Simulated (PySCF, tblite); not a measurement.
# C4H6N2SeSi: geometry, infrared bands and NMR shifts

Aim: predict the infrared bands and NMR shifts of C4H6N2SeSi (`C[Si@@]([SeH])(C#N)CC#N`).

The runs use tblite 0.8.0 and PySCF 2.14.0, with density-fitted response routines of our own; the level of theory stands in each step. All values are computed, except where a source is named. Atoms count from 0, in the outputs and in this text.

## 1. The starting structure

14 atoms, charge 0, multiplicity 1; geometry from: force field or distance geometry start.

Bonds of the start (Å): C0–Si1 1.85, Si1–Se2 2.29, Si1–C3 1.80, C3–N4 1.18, Si1–C5 1.88, C5–C6 1.49, C6–N7 1.16, C0–H8 1.10, C0–H9 1.09, C0–H10 1.11, Se2–H11 1.54, C5–H12 1.12, C5–H13 1.11.

## 2. Geometry optimisation with GFN2-xTB

What the job is given:

```
{"job": {"kind": "relax", "xc": "GFN2-xTB", "basis": "xTB"}, "charge": 0, "multiplicity": 1}
C     -1.391400     0.273600    -1.228600
Si    -0.388000     0.305500     0.326000
Se     0.902500     2.182900     0.516700
C     -1.398700     0.246600     1.818200
N     -2.055300     0.217400     2.795500
C      0.817700    -1.133200     0.238200
C      1.834000    -0.802700    -0.799700
N      2.619700    -0.527900    -1.603200
H     -1.318600     1.258900    -1.708500
H     -1.003300    -0.493800    -1.903300
H     -2.424500    -0.027600    -0.966400
H      2.122900     1.828900     1.392600
H      1.333000    -1.262900     1.225000
H      0.349200    -2.066100    -0.124600
```

Command:

```bash
$ OMP_NUM_THREADS=1 python probes_run.py task.json out
```

One launch serves the whole session: the jobs run in the order shown.

Standard output:

```text
step      E/eV     max force
  0    -605.91582    5.349
  1    -605.44120   16.966
  2    -606.21433    1.090
  3    -606.24818    2.233
  4    -606.30628    0.703
  5    -606.33061    0.525
  6    -606.36627    0.407
  7    -606.37641    0.373
  8    -606.38692    0.208
  9    -606.39286    0.240
 10    -606.40096    0.270
 11    -606.40737    0.267
 12    -606.41153    0.129
 13    -606.41375    0.119
 14    -606.41572    0.122
 15    -606.41786    0.156
 16    -606.41986    0.109
 17    -606.42162    0.100
 18    -606.42361    0.111
 19    -606.42613    0.159
 20    -606.42860    0.145
 21    -606.43038    0.088
 22    -606.43184    0.100
 23    -606.43369    0.122
 24    -606.43658    0.173
 25    -606.44054    0.204
 26    -606.44463    0.162
 27    -606.44785    0.133
 28    -606.45042    0.130
 29    -606.45272    0.133
 30    -606.45430    0.096
 31    -606.45504    0.084
 32    -606.45535    0.050
 33    -606.45557    0.056
 34    -606.45583    0.054
 35    -606.45608    0.047
 36    -606.45629    0.045
 37    -606.45651    0.040
 38    -606.45677    0.049
 39    -606.45699    0.047
 40    -606.45716    0.036
 41    -606.45730    0.029
 42    -606.45748    0.051
 43    -606.45776    0.086
 44    -606.45811    0.099
 45    -606.45840    0.074
 46    -606.45858    0.030
 47    -606.45870    0.028
 48    -606.45883    0.052
 49    -606.45902    0.049
 50    -606.45927    0.067
 51    -606.45952    0.056
 52    -606.45973    0.039
 53    -606.45985    0.029
 54    -606.45994    0.030
 55    -606.46005    0.051
 56    -606.46024    0.070
 57    -606.46049    0.072
 58    -606.46079    0.051
 59    -606.46113    0.052
 60    -606.46156    0.055
 61    -606.46217    0.101
 62    -606.46306    0.134
 63    -606.46400    0.122
 64    -606.46476    0.077
 65    -606.46386    0.176
 66    -606.46598    0.097
 67    -606.46659    0.084
 68    -606.46845    0.099
 69    -606.46958    0.097
 70    -606.47098    0.148
 71    -606.47282    0.102
 72    -606.47432    0.122
 73    -606.47603    0.131
 74    -606.47716    0.105
 75    -606.47924    0.111
 76    -606.48052    0.139
 77    -606.48213    0.163
 78    -606.48334    0.129
 79    -606.48442    0.128
 80    -606.48507    0.079
 81    -606.48639    0.092
 82    -606.48768    0.107
 83    -606.48823    0.113
 84    -606.48886    0.094
 85    -606.48919    0.041
 86    -606.48961    0.057
 87    -606.49009    0.078
 88    -606.49093    0.101
 89    -606.49209    0.108
 90    -606.49344    0.087
 91    -606.49469    0.067
 92    -606.49569    0.086
 93    -606.49595    0.133
 94    -606.49573    0.181
 95    -606.49754    0.069
 96    -606.49812    0.060
 97    -606.49714    0.192
 98    -606.49935    0.040
 99    -606.49973    0.039
100    -606.49993    0.090
101    -606.50033    0.039
102    -606.50048    0.039
103    -606.50092    0.038
104    -606.50109    0.037
105    -606.50135    0.058
106    -606.50176    0.078
107    -606.50269    0.086
108    -606.50438    0.163
109    -606.50509    0.162
110    -606.50643    0.170
111    -606.50750    0.113
112    -606.50798    0.060
113    -606.50921    0.117
114    -606.50980    0.130
115    -606.51073    0.089
116    -606.51141    0.077
117    -606.51219    0.076
118    -606.51285    0.100
119    -606.51355    0.113
120    -606.51370    0.077
121    -606.51378    0.099
122    -606.51427    0.042
123    -606.51436    0.028
124    -606.51458    0.048
125    -606.51482    0.075
126    -606.51520    0.082
127    -606.51558    0.053
128    -606.51589    0.034
129    -606.51614    0.051
130    -606.51641    0.055
131    -606.51670    0.050
132    -606.51688    0.064
133    -606.51708    0.032
134    -606.51721    0.023
135    -606.51740    0.037
136    -606.51753    0.032
137    -606.51766    0.023
138    -606.51770    0.016
139    -606.51772    0.016
140    -606.51776    0.013
141    -606.51778    0.018
142    -606.51782    0.022
143    -606.51786    0.026
144    -606.51791    0.024
145    -606.51797    0.019
146    -606.51802    0.020
147    -606.51808    0.022
148    -606.51814    0.022
149    -606.51822    0.019
150    -606.51832    0.021
151    -606.51842    0.020
152    -606.51851    0.019
153    -606.51859    0.038
154    -606.51867    0.020
155    -606.51873    0.021
156    -606.51878    0.019
157    -606.51880    0.014
158    -606.51881    0.012
159    -606.51882    0.012
160    -606.51883    0.018
161    -606.51884    0.026
162    -606.51887    0.020
163    -606.51890    0.014
164    -606.51893    0.016
165    -606.51897    0.025
166    -606.51903    0.039
167    -606.51911    0.039
168    -606.51922    0.043
169    -606.51936    0.036
170    -606.51949    0.033
171    -606.51957    0.041
172    -606.51962    0.022
173    -606.51965    0.009
```

The steps of the relaxation: (not every step is listed) (the energy doesn't fall at every step)

```tsv
step	energy from step 0 (eV)	largest force (eV/Å)
0	0.0000	5.3488
1	0.4746	16.9658
2	-0.2985	1.0905
3	-0.3324	2.2327
4	-0.3905	0.7029
5	-0.4148	0.5253
6	-0.4504	0.4071
7	-0.4606	0.3733
8	-0.4711	0.2076
24	-0.5208	0.1730
40	-0.5413	0.0355
56	-0.5444	0.0696
72	-0.5585	0.1219
88	-0.5751	0.1014
104	-0.5853	0.0372
120	-0.5979	0.0774
136	-0.6017	0.0317
152	-0.6027	0.0185
168	-0.6034	0.0431
169	-0.6035	0.0364
170	-0.6037	0.0331
171	-0.6037	0.0415
172	-0.6038	0.0224
173	-0.6038	0.0095
```

Distances of close pairs at the start and the end, largest changes first:

```tsv
bond	before (Å)	after (Å)	change (Å)
Se2–H11	1.543	1.437	-0.106
Si1–C3	1.803	1.873	+0.069
C5–C6	1.490	1.427	-0.062
Si1–C5	1.879	1.931	+0.052
C0–Si1	1.851	1.900	+0.050
C3–N4	1.178	1.144	-0.034
C5–H12	1.121	1.091	-0.030
C0–H10	1.108	1.087	-0.021
```

The final coordinates are the input of the step that follows.

## 3. Harmonic vibrations with GFN2-xTB

What the job is given:

```
{"job": {"kind": "ir", "xc": "GFN2-xTB", "basis": "xTB"}, "charge": 0, "multiplicity": 1}
C     -1.323885     0.445916    -1.208376
Si    -0.318271     0.352070     0.401535
Se     0.928175     2.238487     0.826546
C     -1.465927     0.114523     1.862135
N     -2.179336    -0.024646     2.745422
C      0.845128    -1.189412     0.410857
C      1.854095    -1.000035    -0.580909
N      2.636447    -0.777392    -1.385989
H     -1.886221     1.374571    -1.256796
H     -0.663115     0.411846    -2.071493
H     -2.029191    -0.376363    -1.291417
H      1.995105     1.835092    -0.048072
H      1.320682    -1.307405     1.385897
H      0.285636    -2.097726     0.188496
```

Standard output:

```text
mode    cm-1     km/mol
  1      26.8      7.57
  2      66.5     10.54
  3      74.1      8.03
  4     105.1      1.60
  5     109.9      1.49
  6     131.1      5.96
  7     146.2      7.71
  8     152.4     19.39
  9     191.4     11.11
 10     293.3      6.05
 11     326.7      6.85
 12     356.4     44.51
 13     372.3      0.50
 14     459.9      6.03
 15     592.7     38.19
 16     629.8     25.73
 17     684.4     30.99
 18     722.8     21.80
 19     778.6    148.62
 20     820.6    138.13
 21     827.9    100.17
 22    1009.4     14.69
 23    1063.7      3.80
 24    1164.9     79.35
 25    1361.0     19.11
 26    1399.0     10.00
 27    1453.5      2.14
 28    1457.5      1.88
 29    2082.6    255.35
 30    2353.9     34.86
 31    2396.6    231.79
 32    2976.5      8.73
 33    2991.2      5.22
 34    3027.6      8.20
 35    3036.1      7.57
 36    3038.0     12.79
```

The strongest bands and the atoms that carry them (share of the mass-weighted mode):

```tsv
cm⁻¹	km/mol	atoms
356	44.5	C3 33 %, Si1 30 %
593	38.2	H11 51 %, Si1 17 %, N4 15 %, C3 10 %
779	148.6	Si1 36 %, C0 26 %, C5 11 %, H12 11 %
821	138.1	H10 42 %, H9 23 %, C0 16 %, H8 10 %
828	100.2	H8 37 %, H9 27 %, C0 16 %
1165	79.3	C5 38 %, H12 29 %, H13 28 %
2083	255.3	H11 99 %
2397	231.8	C6 60 %, N7 39 %
```

## 4. Nuclear shieldings: PBE0/pcSseg-1

Settings changed since step 3:

```diff
@@ -1,2 +1,2 @@
-{"job": {"kind": "ir", "xc": "GFN2-xTB", "basis": "xTB"}, "charge": 0, "multiplicity": 1}
+{"job": {"kind": "nmr", "xc": "PBE0", "basis": "pcSseg-1"}, "charge": 0, "multiplicity": 1}
 C     -1.323885     0.445916    -1.208376
```

With the program's defaults for keys left out, this is: GIAO PBE0/pcSseg-1 NMR shielding, non-relativistic, gas phase.

Standard output:

```text
coarse grid: 59536 points
cycle   1  E = -2955.4907615179  dE = -1.236e-01  |g| = 8.886e-01  |ddm| = 3.742e+00
cycle   2  E = -2955.2129408707  dE =  2.778e-01  |g| = 1.317e+00  |ddm| = 1.529e+00
cycle   3  E = -2955.5544031071  dE = -3.415e-01  |g| = 4.617e-01  |ddm| = 1.218e+00
cycle   4  E = -2955.5975959187  dE = -4.319e-02  |g| = 7.505e-02  |ddm| = 2.824e-01
cycle   5  E = -2955.5985441394  dE = -9.482e-04  |g| = 3.260e-02  |ddm| = 7.034e-02
cycle   6  E = -2955.5987375109  dE = -1.934e-04  |g| = 1.414e-02  |ddm| = 2.668e-02
cycle   7  E = -2955.5987808065  dE = -4.330e-05  |g| = 2.400e-03  |ddm| = 1.064e-02
cycle   8  E = -2955.5987821052  dE = -1.299e-06  |g| = 6.034e-04  |ddm| = 2.513e-03
final grid: 124048 points
cycle   9  E = -2955.5988139939  dE = -1.138e-08  |g| = 8.188e-04  |ddm| = 2.122e-03
cycle  10  E = -2955.5988136583  dE =  3.355e-07  |g| = 1.487e-03  |ddm| = 1.643e-03
cycle  11  E = -2955.5988141342  dE = -4.759e-07  |g| = 3.246e-04  |ddm| = 1.026e-03
cycle  12  E = -2955.5988141590  dE = -2.479e-08  |g| = 2.215e-05  |ddm| = 2.642e-04
cycle  13  E = -2955.5988141591  dE = -1.201e-10  |g| = 9.168e-06  |ddm| = 3.225e-05
converged SCF energy = -2955.5988141591

GIAO shielding tensors (ppm)
atom      isotropic    diamagn.    paramagn.     s11        s22        s33       span
  0 C      181.228     255.544     -74.317    168.213    178.263    197.207     28.994
  1 Si     353.186     879.005    -525.820    280.818    366.393    412.346    131.529
  2 Se    2182.264    3001.692    -819.429   2014.217   2092.462   2440.112    425.895
  3 C       63.326     263.166    -199.840    -51.970    -49.007    290.956    342.926
  4 N     -100.003     337.138    -437.141   -301.422   -284.625    286.038    587.460
  5 C      178.170     256.768     -78.598    168.407    182.332    183.771     15.365
  6 C       65.786     262.521    -196.735    -48.726    -43.957    290.042    338.768
  7 N      -33.580     340.173    -373.753   -208.030   -196.510    303.800    511.830
  8 H       30.795      29.454       1.342     26.117     28.765     37.503     11.386
  9 H       30.618      31.905      -1.287     26.253     29.164     36.437     10.184
 10 H       31.035      30.548       0.486     26.327     27.653     39.124     12.798
 11 H       30.261      31.795      -1.534     19.518     25.874     45.390     25.873
 12 H       29.647      28.863       0.784     25.550     27.534     35.856     10.306
 13 H       29.813      30.077      -0.263     24.877     27.740     36.823     11.946
```

It took 38 s on 1 thread of Arm Neoverse V1, shared host; peak memory 1 GiB.

The references, computed at this level on geometries of the same kind, shield at (ppm): 1H TMS 31.72, 13C TMS 186.9, 29Si TMS 349.2, 15N NH3 267.7, 77Se Me2Se 1758. Their shielding less the atom's gives the shift. The references are single molecules in the gas phase, so shifts against H2O, NH3, PH3, H3PO4 or CFCl3 are not on the usual liquid scales and can be off by tens of ppm. Atoms listed in one row are averaged.

```tsv
atoms	environment	σ (ppm)	δ (ppm)
C3	nitrile carbon	63.3	123.6
C6	nitrile carbon	65.8	121.1
C5	sp3 CH2 bonded to Si, α to a nitrile	178.2	8.8
C0	methyl carbon bonded to Si	181.2	5.7
H12	hydrogen on an sp3 CH2 bonded to Si, α to a nitrile	29.65	2.07
H13	hydrogen on an sp3 CH2 bonded to Si, α to a nitrile	29.81	1.90
H11	hydrogen on a selenium bonded to Si	30.26	1.46
H8, H9, H10	hydrogen on a methyl carbon bonded to Si	30.82	0.90
Si1	silicon bonded to 3 C, Se	353.2	-4.0
Se2	selenium bonded to Si, H	2182	-424
N4	nitrile nitrogen	-100.0	367.7
N7	nitrile nitrogen	-33.6	301.3
```

The run also stored atomic charges by several schemes (e):

```tsv
atoms	Mulliken	IAO	Hirshfeld	ESP fit
C0	-0.60	-0.72	-0.20	-0.54
Si1	1.01	0.94	0.41	0.33
Se2	-0.38	-0.19	-0.06	-0.22
C3	-0.21	-0.16	-0.04	0.39
N4	-0.19	-0.18	-0.18	-0.44
C5	-0.49	-0.58	-0.13	-0.94
C6	0.03	0.14	0.08	0.61
N7	-0.24	-0.26	-0.23	-0.52
```

Mayer bond orders: C0–Si1 1.00, Si1–Se2 1.05, Si1–C3 0.80, C3–N4 2.91, Si1–C5 0.84, C5–C6 1.05, C6–N7 3.00.

## 5. Outcome

```
                                                              quantity                       value
                             strongest single infrared mode (GFN2-xTB)       2083 cm⁻¹, 255 km/mol
                                          zero-point energy (GFN2-xTB)               55.3 kcal/mol
                                13C shifts against TMS (PBE0/pcSseg-1)  123.6, 121.1, 8.8, 5.7 ppm
1H shifts against TMS (PBE0/pcSseg-1, means over atoms taken as alike)  2.07, 1.90, 1.46, 0.90 ppm
                               29Si shifts against TMS (PBE0/pcSseg-1)                    -4.0 ppm
                             77Se shifts against Me2Se (PBE0/pcSseg-1)                    -424 ppm
                                15N shifts against NH3 (PBE0/pcSseg-1)            367.7, 301.3 ppm
```

Over 173 steps the energy fell by 0.604 eV; of the close pairs, Se2–H11 changed most, 1.543 to 1.437 Å. All 36 modes are real, so the xTB geometry is a minimum. The strongest single mode, at 2083 cm⁻¹, moves mainly H11. GFN2-xTB is a fitted tight-binding method: band positions and strengths are rough. Its intensities can rank the bands wrongly. At PBE0/pcSseg-1: Shielding is most anisotropic at N4 (span 587 ppm, paramagnetic term -437 ppm). Spin-orbit coupling is left out, which matters for shieldings and couplings at and beside the heavy atoms.
